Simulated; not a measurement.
# InTe2: a trial structure relaxed, part 2 of 3

Where does InTe2 go from the start given, anatase type (I4_1/amd, No. 141)?

DFT PBE, scalar-relativistic, plane waves, PAW. Earlier steps stand in the parts before.

## (3) Rough relaxation on the coarse mesh

Input file input.yaml:

```yaml
crystal:
  lattice:
    - [-2.6545900891, 2.6545900891, 6.6725944802]
    - [2.6545900891, -2.6545900891, 6.6725944802]
    - [2.6545900891, 2.6545900891, -6.6725944802]
  atoms:
    - { symbol: In, position: [0.0, 0.0, 0.0] }
    - { symbol: In, position: [0.75, 0.25, 0.5] }
    - { symbol: Te, position: [0.2066, 0.2066, 0.0] }
    - { symbol: Te, position: [0.9566, 0.4566, 0.5] }
    - { symbol: Te, position: [0.5434, 0.0434, 0.5] }
    - { symbol: Te, position: [0.7934, 0.7934, 0.0] }
basis:
  ecutwfc: 420
kpoints:
  mp_grid: { grid: [4, 4, 4] }
hamiltonian:
  xc: pbe
scf:
  occupations: { method: gaussian, width: 0.1 }
  lower_state_search: "off"
output:
  forces: true
  stress: true
  eigenvalues: true
relax:
  adjacent_minimum: "off"
  f_tol: 0.04
  max_steps: 70
  cell: { stress_tol: 0.4 }
```

The log of the run:

```text
Warning: RAYON_NUM_THREADS=1 ignored (pool sized by the plan → 1); use --threads N
basis.fft_grid_basis auto: the FFT boxes are laid along the combinations [[1, 0, 1], [0, 1, 1], [0, 0, 1]] of the cell's own vectors, 5.309, 5.309 and 7.656 Å long. The dense box has 36×36×54 points. Along the cell's own vectors, as sized, it would have 54×54×54, 2.25 times as many. Of the 16 symmetry operations that the crystal satisfies within crystal.symmetry.tolerance (time reversal apart; of a slab, those that keep its plane) the dense box along the cell's own vectors carries 16, and the one as laid loses 12 of those. basis.fft_grid_basis: typed keeps the cell's own vectors: state it where this run's energies or levels are differenced outside the engine with another run's, or held beside a run that keeps those vectors.
Engine: dft, aarch64-unknown-linux-gnu
Pseudopotentials: kind: paw
Pseudopotential: In, paw, valence charge 13, recommended cutoff 420 eV (normal), In.paw
Pseudopotential: Te, paw, valence charge 16, recommended cutoff 420 eV (normal), Te.paw
Functional definition: PBE
  parameter kappa = 0.804
  parameter beta = 0.06672455060314922
  exchange = pbe_x(kappa = kappa, mu = beta*pi^2/3)
  correlation = pbe_c(beta = beta)
Crystal: 6 atoms, lattice volume = 188.083 Å³
Basis set: ecut = 420 eV, 3655 PW (Γ), FFT grids on a1+a3, a2+a3, a3, exchange–correlation on 72×72×108 points (8 copies of the dense FFT grid, shifted against one another)
Bands: 54, of which v1, the nominal top of the filled ones, is band 45 counted from 1 (44 counted from 0)
Symmetry: 16 space group operations
Space group: I41/amd (ITA 141), of the structure as read, at distance tolerance 5.7e-5 Å
k-points: 13 of 64
Non-local potential: In, projectors of the file, l = 0: 2, l = 1: 2, l = 2: 2, l = 3: 2
Non-local potential: Te, projectors of the file, l = 0: 2, l = 1: 2, l = 2: 2, l = 3: 2
PAW form: soft (Blöchl's): semilocal exchange-correlation on the pseudo side does not see the compensation charge
PAW one-centre angular grid: In, 590 points (default); XC on 64 Gauss nodes
PAW one-centre angular grid: Te, 590 points (default); XC on 64 Gauss nodes
Initial density: superposition of atomic densities (neutral atoms: chi_scale 0, normalization atom), corrected by the library's trained network
Initial wavefunctions: pseudopotential atomic-orbital guess
Functional: x = pbe(κ = 0.804, μ = 0.2195149727645171), c = pbe(β = 0.06672455060314922)
SCF iter   1: F=—  HF=-39112.772294 eV  |F-HF|=—  |Δ(HF+E_count)|=         —  Δρ=1.45e-3  dr2=3.95e-3  ethr=1.77e-3  ⟨swp⟩=7.2  Hψ=2971  notcnv=0  defer=9
preconditioner: auto → LDOS  [metal: Δε(μ)=0.001 eV  Ē_g=12.893 eV  σ=0.100 eV  W_gap=0.01  n_scr=36 (ndim 8)  ℏωp=19.1 eV  f_vac=0.120  D(μ)=8.86/eV (n_scr^D=78)  β→1.0]
SCF iter   2: F=—  HF=-39112.773631 eV  |F-HF|=—  |Δ(HF+E_count)|=   1.34e-3  Δρ=9.35e-4  dr2=1.72e-3  ethr=4.38e-6  ⟨swp⟩=2.1  Hψ=1408  notcnv=0  defer=13
SCF iter   3: F=—  HF=-39112.772757 eV  |F-HF|=—  |Δ(HF+E_count)|=   8.74e-4  Δρ=2.42e-4  dr2=1.25e-4  ethr=1.91e-6  ⟨swp⟩=2.0  Hψ=1258  notcnv=0  defer=13
SCF iter   4: F=—  HF=-39112.772832 eV  |F-HF|=—  |Δ(HF+E_count)|=   7.49e-5  Δρ=1.42e-4  dr2=3.04e-5  ethr=1.39e-7  ⟨swp⟩=2.0  Hψ=1263  notcnv=0  defer=13
SCF iter   5: F=—  HF=-39112.772876 eV  |F-HF|=—  |Δ(HF+E_count)|=   4.41e-5  Δρ=3.85e-5  dr2=2.01e-6  ethr=3.38e-8  ⟨swp⟩=2.0  Hψ=1258  notcnv=0  defer=13
SCF iter   6: F=—  HF=-39112.772877 eV  |F-HF|=—  |Δ(HF+E_count)|=   6.83e-7  Δρ=1.10e-5  dr2=2.40e-7  ethr=2.23e-9  ⟨swp⟩=2.0  Hψ=1258  notcnv=0  defer=13
SCF iter   7: F=-39112.772877 eV  HF=-39112.772877 eV  |F-HF|=4.71e-9  |Δ(HF+E_count)|=   9.82e-8  Δρ=2.83e-6  dr2=1.32e-8  ethr=1.11e-10  ⟨swp⟩=11.5  Hψ=3130  notcnv=0
SCF 1 converged in 7 iterations: F = -39112.772877 eV  dr2 = 1.32e-8
relax step   1: F+E_penalty+E_count = -39112.77287706 eV  Δ(F+E_penalty+E_count) = +0.000e0 eV  max|allowed force component| = 7.560e-1 eV/Å  Δτ_max = 0.0000 Å  P = +14.955 GPa  Ω = 188.083 Å³  (7 SCF iters, dr2 threshold 1.00e-7 eV, accepted)
Crystal: 6 atoms, lattice volume = 214.780 Å³
Basis set: ecut = 420 eV, 4239 PW (Γ), FFT grids on a1+a3, a2+a3, a3, exchange–correlation on 72×72×108 points (8 copies of the dense FFT grid, shifted against one another)
Initial density: handed on by an earlier stage of this run
Initial wavefunctions: those handed on with the density
iter 1 solved again at ethr=3.13e-5 eV; its pass at ethr=3.10e-3 eV (dr2=2.82e-2 eV) is discarded
SCF iter   1: F=—  HF=-39114.426262 eV  |F-HF|=—  |Δ(HF+E_count)|=         —  Δρ=3.39e-3  dr2=2.84e-2  ethr=3.13e-5  ⟨swp⟩=2.0  Hψ=3854  notcnv=0
preconditioner: auto → LDOS  [metal: Δε(μ)=0.037 eV  Ē_g=12.317 eV  σ=0.100 eV  W_gap=0.20  n_scr=36 (ndim 8)  ℏωp=17.9 eV  f_vac=0.157  D(μ)=10.27/eV (n_scr^D=102)  β→1.0]
SCF iter   2: F=—  HF=-39114.425006 eV  |F-HF|=—  |Δ(HF+E_count)|=   1.26e-3  Δρ=1.10e-3  dr2=3.50e-3  ethr=3.13e-5  ⟨swp⟩=2.1  Hψ=917  notcnv=0
SCF iter   3: F=—  HF=-39114.425432 eV  |F-HF|=—  |Δ(HF+E_count)|=   4.26e-4  Δρ=6.66e-4  dr2=1.21e-3  ethr=3.89e-6  ⟨swp⟩=2.0  Hψ=1294  notcnv=0
SCF iter   4: F=—  HF=-39114.425197 eV  |F-HF|=—  |Δ(HF+E_count)|=   2.35e-4  Δρ=2.82e-4  dr2=1.93e-4  ethr=1.35e-6  ⟨swp⟩=2.0  Hψ=1295  notcnv=0
SCF iter   5: F=—  HF=-39114.425252 eV  |F-HF|=—  |Δ(HF+E_count)|=   5.45e-5  Δρ=6.69e-5  dr2=1.24e-5  ethr=2.14e-7  ⟨swp⟩=2.0  Hψ=1294  notcnv=0
SCF iter   6: F=—  HF=-39114.425252 eV  |F-HF|=—  |Δ(HF+E_count)|=   4.98e-7  Δρ=2.21e-5  dr2=9.41e-7  ethr=1.37e-8  ⟨swp⟩=3.0  Hψ=1322  notcnv=0
SCF iter   7: F=-39114.425252 eV  HF=-39114.425252 eV  |F-HF|=1.02e-8  |Δ(HF+E_count)|=   2.76e-7  Δρ=6.29e-6  dr2=7.94e-8  ethr=6.67e-10  ⟨swp⟩=7.2  Hψ=2838  notcnv=0
SCF 2 converged in 7 iterations: F = -39114.425252 eV  dr2 = 7.94e-8
relax step   2: F+E_penalty+E_count = -39114.42525243 eV  Δ(F+E_penalty+E_count) = -1.652e0 eV  max|allowed force component| = 9.423e-2 eV/Å  Δτ_max = 0.0574 Å  P = +4.760 GPa  Ω = 214.780 Å³  energy of the carried Pulay correction = -5.930e-3 eV  (7 SCF iters, dr2 threshold 6.00e-7 eV, accepted)
Crystal: 6 atoms, lattice volume = 229.166 Å³
Basis set: ecut = 420 eV, 4487 PW (Γ), FFT grids on a1+a3, a2+a3, a3, exchange–correlation on 72×72×108 points (8 copies of the dense FFT grid, shifted against one another)
iter 1 solved again at ethr=6.19e-6 eV; its pass at ethr=3.10e-3 eV (dr2=5.57e-3 eV) is discarded
SCF iter   1: F=—  HF=-39114.765596 eV  |F-HF|=—  |Δ(HF+E_count)|=         —  Δρ=1.49e-3  dr2=5.90e-3  ethr=6.19e-6  ⟨swp⟩=2.4  Hψ=4227  notcnv=0
preconditioner: auto → LDOS  [metal: Δε(μ)=0.025 eV  Ē_g=12.065 eV  σ=0.100 eV  W_gap=0.14  n_scr=36 (ndim 8)  ℏωp=17.3 eV  f_vac=0.160  D(μ)=10.78/eV (n_scr^D=102)  β→1.0]
SCF iter   2: F=—  HF=-39114.765142 eV  |F-HF|=—  |Δ(HF+E_count)|=   4.54e-4  Δρ=4.69e-4  dr2=5.65e-4  ethr=6.19e-6  ⟨swp⟩=2.0  Hψ=1027  notcnv=0
SCF iter   3: F=—  HF=-39114.765270 eV  |F-HF|=—  |Δ(HF+E_count)|=   1.28e-4  Δρ=2.36e-4  dr2=1.40e-4  ethr=6.28e-7  ⟨swp⟩=2.0  Hψ=1033  notcnv=0
SCF iter   4: F=—  HF=-39114.765247 eV  |F-HF|=—  |Δ(HF+E_count)|=   2.29e-5  Δρ=8.90e-5  dr2=1.93e-5  ethr=1.56e-7  ⟨swp⟩=2.0  Hψ=1018  notcnv=0
SCF iter   5: F=—  HF=-39114.765242 eV  |F-HF|=—  |Δ(HF+E_count)|=   4.53e-6  Δρ=1.84e-5  dr2=1.21e-6  ethr=2.14e-8  ⟨swp⟩=2.0  Hψ=1018  notcnv=0
SCF iter   6: F=-39114.765243 eV  HF=-39114.765243 eV  |F-HF|=1.96e-8  |Δ(HF+E_count)|=   2.31e-7  Δρ=5.75e-6  dr2=6.03e-8  ethr=6.67e-10  ⟨swp⟩=7.1  Hψ=2906  notcnv=0
SCF 3 converged in 6 iterations: F = -39114.765243 eV  dr2 = 6.03e-8
relax step   3: F+E_penalty+E_count = -39114.76524269 eV  Δ(F+E_penalty+E_count) = -3.400e-1 eV  max|allowed force component| = 5.121e-2 eV/Å  Δτ_max = 0.0432 Å  P = +1.354 GPa  Ω = 229.166 Å³  energy of the carried Pulay correction = -8.752e-3 eV  (6 SCF iters, dr2 threshold 6.00e-7 eV, accepted)
[... from here on, the SCF cycles and remarks between the steps are left out ...]
relax step   4: F+E_penalty+E_count = -39114.88792287 eV  Δ(F+E_penalty+E_count) = -1.227e-1 eV  max|allowed force component| = 2.836e-2 eV/Å  Δτ_max = 0.0602 Å  P = +0.180 GPa  Ω = 233.005 Å³  energy of the carried Pulay correction = -9.467e-3 eV  (6 SCF iters, dr2 threshold 6.00e-7 eV, accepted)
relax step   5: F+E_penalty+E_count = -39114.96261513 eV  Δ(F+E_penalty+E_count) = -7.469e-2 eV  max|allowed force component| = 1.448e-2 eV/Å  Δτ_max = 0.0912 Å  P = -0.354 GPa  Ω = 231.579 Å³  energy of the carried Pulay correction = -9.203e-3 eV  (6 SCF iters, dr2 threshold 6.00e-7 eV, accepted)
relax step   6: F+E_penalty+E_count = -39114.98453141 eV  Δ(F+E_penalty+E_count) = -2.192e-2 eV  max|allowed force component| = 1.804e-2 eV/Å  Δτ_max = 0.0539 Å  P = -0.127 GPa  Ω = 226.969 Å³  energy of the carried Pulay correction = -8.336e-3 eV  (6 SCF iters, dr2 threshold 6.00e-7 eV, accepted)
relax step   7: F+E_penalty+E_count = -39115.03260979 eV  Δ(F+E_penalty+E_count) = -4.808e-2 eV  max|allowed force component| = 1.438e-1 eV/Å  Δτ_max = 0.1178 Å  P = +0.113 GPa  Ω = 219.078 Å³  energy of the carried Pulay correction = -6.798e-3 eV  (6 SCF iters, dr2 threshold 5.98e-7 eV, accepted)
relax step   8: F+E_penalty+E_count = -39115.11592958 eV  Δ(F+E_penalty+E_count) = -8.332e-2 eV  max|allowed force component| = 2.555e-1 eV/Å  Δτ_max = 0.1594 Å  P = +0.251 GPa  Ω = 209.900 Å³  energy of the carried Pulay correction = -4.918e-3 eV  (6 SCF iters, dr2 threshold 6.00e-7 eV, accepted)
relax step   9: F+E_penalty+E_count = -39115.23776510 eV  Δ(F+E_penalty+E_count) = -1.218e-1 eV  max|allowed force component| = 2.417e-1 eV/Å  Δτ_max = 0.1916 Å  P = +0.227 GPa  Ω = 200.596 Å³  energy of the carried Pulay correction = -2.902e-3 eV  (6 SCF iters, dr2 threshold 6.00e-7 eV, accepted)
relax step  10: F+E_penalty+E_count = -39115.33327379 eV  Δ(F+E_penalty+E_count) = -9.551e-2 eV  max|allowed force component| = 3.811e-1 eV/Å  Δτ_max = 0.1930 Å  P = +1.348 GPa  Ω = 190.721 Å³  energy of the carried Pulay correction = -6.315e-4 eV  (7 SCF iters, dr2 threshold 6.00e-7 eV, accepted)
relax step  11: F+E_penalty+E_count = -39115.60507608 eV  Δ(F+E_penalty+E_count) = -2.718e-1 eV  max|allowed force component| = 4.682e-1 eV/Å  Δτ_max = 0.1950 Å  P = -0.782 GPa  Ω = 191.599 Å³  energy of the carried Pulay correction = -8.392e-4 eV  (6 SCF iters, dr2 threshold 6.00e-7 eV, accepted)
relax step  12: F+E_penalty+E_count = -39115.84054734 eV  Δ(F+E_penalty+E_count) = -2.355e-1 eV  max|allowed force component| = 2.594e-1 eV/Å  Δτ_max = 0.1959 Å  P = -0.494 GPa  Ω = 186.039 Å³  energy of the carried Pulay correction = +4.970e-4 eV  (6 SCF iters, dr2 threshold 6.00e-7 eV, accepted)
relax step  13: F+E_penalty+E_count = -39115.95134044 eV  Δ(F+E_penalty+E_count) = -1.108e-1 eV  max|allowed force component| = 8.030e-2 eV/Å  Δτ_max = 0.1939 Å  P = +0.748 GPa  Ω = 179.896 Å³  energy of the carried Pulay correction = +2.031e-3 eV  (5 SCF iters, dr2 threshold 6.00e-7 eV, accepted)
relax step  14: F+E_penalty+E_count = -39115.95004041 eV  Δ(F+E_penalty+E_count) = +1.300e-3 eV  max|allowed force component| = 6.059e-2 eV/Å  Δτ_max = 0.0684 Å  P = +0.303 GPa  Ω = 181.222 Å³  energy of the carried Pulay correction = +1.695e-3 eV  (5 SCF iters, dr2 threshold 6.00e-7 eV, rejected (line search))
relax step  15: F+E_penalty+E_count = -39115.96212187 eV  Δ(F+E_penalty+E_count) = -1.078e-2 eV  max|allowed force component| = 3.004e-2 eV/Å  Δτ_max = 0.0326 Å  P = -0.008 GPa  Ω = 182.632 Å³  energy of the carried Pulay correction = +1.340e-3 eV  (7 SCF iters, accepted)
Basis set: ecut = 420 eV, 3505 PW (Γ), FFT grids on a1+a3, a2+a3, a3, exchange–correlation on 90×90×90 points (8 copies of the dense FFT grid, shifted against one another)
Initial wavefunctions: pseudopotential atomic-orbital guess (no wavefunctions were taken with the density)
iter 1 solved again at ethr=4.00e-7 eV; its pass at ethr=3.10e-3 eV (dr2=3.60e-4 eV) is discarded
SCF iter   1: F=—  HF=-39115.980007 eV  |F-HF|=—  |Δ(HF+E_count)|=         —  Δρ=5.35e-4  dr2=4.34e-5  ethr=4.00e-7  ⟨swp⟩=3.2  Hψ=4583  notcnv=0
preconditioner: auto → Resta (q_TF=auto, 2.425 Å⁻¹)  ε∞=3.7  [insulator: Δε(μ)=0.104 eV  Ē_g=11.745 eV  σ=0.100 eV  W_gap=0.53  n_scr=50 (ndim 8)  ℏωp=19.4 eV  f_vac=0.000  D(μ)=3.40/eV (n_scr^D=14)  ε∞_Penn≈3.7]
SCF iter   2: F=—  HF=-39115.983208 eV  |F-HF|=—  |Δ(HF+E_count)|=   3.20e-3  Δρ=2.68e-4  dr2=9.19e-6  ethr=4.82e-8  ⟨swp⟩=2.8  Hψ=1272  notcnv=0
SCF iter   3: F=—  HF=-39115.984275 eV  |F-HF|=—  |Δ(HF+E_count)|=   1.07e-3  Δρ=4.82e-5  dr2=5.21e-7  ethr=1.02e-8  ⟨swp⟩=2.7  Hψ=1226  notcnv=0
SCF iter   4: F=—  HF=-39115.984345 eV  |F-HF|=—  |Δ(HF+E_count)|=   7.01e-5  Δρ=3.11e-6  dr2=4.80e-9  ethr=5.79e-10  ⟨swp⟩=2.0  Hψ=899  notcnv=0
SCF iter   5: F=-39115.984345 eV  HF=-39115.984345 eV  |F-HF|=3.64e-11  |Δ(HF+E_count)|=   1.30e-7  Δρ=2.64e-7  dr2=1.41e-10  ethr=4.27e-12  ⟨swp⟩=7.3  Hψ=2855  notcnv=0
SCF 16 converged in 5 iterations: F = -39115.984345 eV  dr2 = 1.41e-10
relax step  16: F+E_penalty+E_count = -39115.98434547 eV  Δ(F+E_penalty+E_count) = -2.222e-2 eV  max|allowed force component| = 3.008e-2 eV/Å  Δτ_max = 0.0000 Å  P = +0.262 GPa  Ω = 182.632 Å³  stress off target by 3.66e-1 GPa  SCF on the basis re-selected at this cell (its energy is not comparable with the rows above)  (5 SCF iters)
basis re-selected at this cell: Δ(F+E_penalty+E_count) = -2.222e-2 eV, ΔP = +0.270 GPa vs the last step (what re-selecting the basis moved, of the pressure what is left beyond the Pulay correction that the steps carried, after the strain that the cell walked since its last selection, with what the two solves' SCF thresholds leave and, on support functions, any second-order correction that the steps lacked; it is no measure of the basis error at this ecutwfc). The dense FFT grid was sized anew with the basis: this SCF ran on 45×45×45 points, the steps before it on 36×36×54, so part of this shift can come from that change (see relax.cell in the input reference). This SCF's stress stands 3.66e-1 GPa from its target on what of the cell is left free (relax.cell.stress_tol is 4.00e-1 GPa) and its largest allowed force component is 3.01e-2 eV/Å (relax.f_tol is 4.00e-2 eV/Å): within both
SCF converged after 5 iterations
Free energy (F): -39115.984345 eV
Harris-Foulkes:  -39115.984345 eV  (|F-HF|=3.64e-11)
Internal energy: -39115.967358 eV  (E = F + TS)
E sigma→0 (E₀):  -39115.975852 eV
Entropy (-TS):   -0.016987 eV (-2.831 meV/atom)
Fermi energy:    9.363788 eV
--- Per-component energies (eV) ---
  E_band       = -1069.426566
  E_kinetic    = 1202.152393
  E_local      = -6937.962555  (includes V_loc(G=0)·N_el)
  E_nonlocal   = -508.334299
  E_hartree    = 3953.719773
  E_xc         = -927.192212
  E_vxc        = -613.910290  (∫ρ·V_xc dr)
  E_paw        = -26954.321295  (= ΣΔE_a)
  E_vpaw       = -2118.810942  (= ΣTr[D̂ρ^β])
  E_aug_tail   = -0.000624  (compensation charges beyond the density's cutoff)
  E_ewald      = -8944.028539
  E_smearing   = -0.016987  (= −TS)
  E_closure    = -0.000000  (closes the sum)
  Σ components = -39115.984345   (vs F -39115.984345, Δ=0.00e0)
--- Forces (eV/Å), atoms counted from 1 ---
  atom   1  In     0.00000000     0.00000000     0.00000000
  atom   2  In     0.00000000     0.00000000     0.00000000
  atom   3  Te     0.00000000     0.00000000     0.03007951
  atom   4  Te     0.00000000     0.00000000     0.03007951
  atom   5  Te     0.00000000     0.00000000    -0.03007951
  atom   6  Te     0.00000000     0.00000000    -0.03007951
  max |Σ_I F_I| component: 6.94e-18 eV/Å
--- Stress (GPa, compression-positive) ---
        0.366310      -0.000000       0.000000
       -0.000000       0.366310      -0.000000
        0.000000      -0.000000       0.052106
  P = ⅓ Tr σ = 0.2616 GPa (2.616 kbar)
--- Band table (eV; the first three rows and the last of 13) ---
  k-point 0: bands = ["-27.5941", "-27.5938", "-27.5664", "-27.5641", "-27.5554", "-27.5554", "-27.5554", "-27.5510", "-27.5507", "-27.5506", "-27.5506", "-27.5502", "-27.5036", "-27.5020", "-27.4972", "-27.4972", "-27.4972", "-27.4972", "-27.4939", "-27.4926", "-5.0460", "-5.0406", "-5.0081", "-4.9748", "-4.9748", "-4.9610", "-4.9475", "-4.9309", "-4.9309", "-4.9299", "-3.3245", "-1.4254", "-0.6009", "-0.3874", "4.2161", "5.1975", "5.1975", "5.3669", "5.7803", "5.7803", "6.4090", "6.4925", "6.7195", "6.7195", "9.7197", "9.9029", "11.2995", "11.2995", "12.4255", "13.8476", "13.8476", "14.0096", "15.1872", "15.8420"]
  k-point 1: bands = ["-27.5920", "-27.5905", "-27.5706", "-27.5665", "-27.5640", "-27.5625", "-27.5532", "-27.5529", "-27.5483", "-27.5475", "-27.5449", "-27.5448", "-27.5034", "-27.5023", "-27.4972", "-27.4972", "-27.4972", "-27.4971", "-27.4936", "-27.4927", "-5.0263", "-5.0248", "-5.0105", "-4.9743", "-4.9589", "-4.9564", "-4.9530", "-4.9467", "-4.9370", "-4.9284", "-2.9568", "-1.4760", "-0.9489", "-0.8828", "3.4025", "4.0815", "5.3228", "5.8229", "6.0958", "7.0306", "7.2616", "7.3374", "7.6226", "8.6749", "8.7507", "8.9014", "10.2113", "11.1113", "12.8161", "13.4440", "13.8835", "14.1668", "14.3791", "14.5065"]
  k-point 2: bands = ["-27.5843", "-27.5843", "-27.5806", "-27.5806", "-27.5583", "-27.5583", "-27.5581", "-27.5581", "-27.5445", "-27.5445", "-27.5431", "-27.5431", "-27.5029", "-27.5029", "-27.4972", "-27.4972", "-27.4972", "-27.4972", "-27.4931", "-27.4931", "-5.0080", "-5.0080", "-4.9928", "-4.9928", "-4.9647", "-4.9647", "-4.9398", "-4.9398", "-4.9382", "-4.9382", "-1.9822", "-1.9822", "-1.3913", "-1.3913", "3.1430", "3.1430", "6.2816", "6.2816", "6.8185", "6.8185", "7.9135", "7.9135", "9.0013", "9.0013", "9.3225", "9.3225", "10.6150", "10.6150", "11.8364", "11.8364", "12.0209", "12.0209", "14.1537", "14.1537"]
  k-point 12: bands = ["-27.5939", "-27.5939", "-27.5653", "-27.5653", "-27.5554", "-27.5554", "-27.5529", "-27.5529", "-27.5508", "-27.5508", "-27.5506", "-27.5506", "-27.5026", "-27.5026", "-27.4975", "-27.4975", "-27.4968", "-27.4968", "-27.4934", "-27.4934", "-5.0734", "-5.0734", "-4.9835", "-4.9835", "-4.9639", "-4.9639", "-4.9454", "-4.9454", "-4.9202", "-4.9202", "-2.3367", "-2.3367", "-0.8395", "-0.8395", "4.2359", "4.2359", "5.2317", "5.2317", "6.8908", "6.8908", "7.5122", "7.5122", "7.8638", "7.8638", "8.3109", "8.3109", "10.7138", "10.7138", "12.9084", "12.9084", "13.6166", "13.6166", "13.7999", "13.7999"]
--- Relaxed structure (15 steps of the walk, 14 accepted, 1 SCFs on fresh bases) ---
  F+E_penalty+E_count = -39115.98434547 eV   max|allowed force component| = 3.008e-2 eV/Å   (the final SCF, on the basis selected at the relaxed cell)
  cell:  # Å, volume = 182.6323 Å³
    - [-3.0399197632616963, 3.0399197632616963, 4.940755919410134]
    - [3.0399197632616963, -3.0399197632616963, 4.940755919410134]
    - [3.0399197632616963, 3.0399197632616963, -4.940755919410134]
  atoms:
    - { symbol: In, position: [-1.4732050218803742e-18, -1.4732050218803742e-18, 2.35613414196681e-34] }
    - { symbol: In, position: [0.75, 0.25, 0.5] }
    - { symbol: Te, position: [0.325373488316428, 0.325373488316428, -2.2605573681690905e-34] }
    - { symbol: Te, position: [1.075373488316428, 0.575373488316428, 0.5] }
    - { symbol: Te, position: [0.42462651168357196, -0.07537348831642803, 0.5] }
    - { symbol: Te, position: [0.6746265116835719, 0.6746265116835719, 1.4847318196391538e-34] }
```

Wall time 2.9 min (1 thread of an Arm CPU, shared host); peak memory 0.47 GiB.

Step by step:

```csv
step,energy from step 1 (eV/cell),largest force component (eV/Å),pressure (GPa),volume (Å³)
1,0.0000,0.7560,14.96,188.08
2,-1.6524,0.0942,4.76,214.78
3,-1.9924,0.0512,1.35,229.17
4,-2.1150,0.0284,0.18,233.00
5,-2.1897,0.0145,-0.35,231.58
6,-2.2117,0.0180,-0.13,226.97
7,-2.2597,0.1438,0.11,219.08
8,-2.3431,0.2555,0.25,209.90
9,-2.4649,0.2417,0.23,200.60
10,-2.5604,0.3811,1.35,190.72
11,-2.8322,0.4682,-0.78,191.60
12,-3.0677,0.2594,-0.49,186.04
13,-3.1785,0.0803,0.75,179.90
14,-3.1772,0.0606,0.30,181.22
15,-3.1892,0.0300,-0.01,182.63
16,-3.2115,0.0301,0.26,182.63
```

Step 1 is the start. Step 16 repeats the geometry before it on a plane-wave basis chosen anew for that cell, so its energy need not be comparable with the rows above. The walk judges its steps with a correction for the finite basis (Pulay term) that this column leaves out, so accepted steps can climb here and lower ones be refused.

Lengths and angles in the start's conventional setting:

|  | before | after | change |
| --- | --- | --- | --- |
| a (Å) | 5.309 | 6.080 | +14.5 % |
| b (Å) | 5.309 | 6.080 | +14.5 % |
| c (Å) | 13.345 | 9.882 | -26.0 % |
| volume (Å³/atom) | 31.35 | 30.44 | -2.9 % |
| shortest distance (Å) | 2.717 | 3.130 | +15.2 % |
| space group (0.01 Å) | I4_1/amd | I4_1/amd | same |

The run keeps the 16 symmetry operations of the start, so it could not have lowered the symmetry.

[end of part 2 of 3]
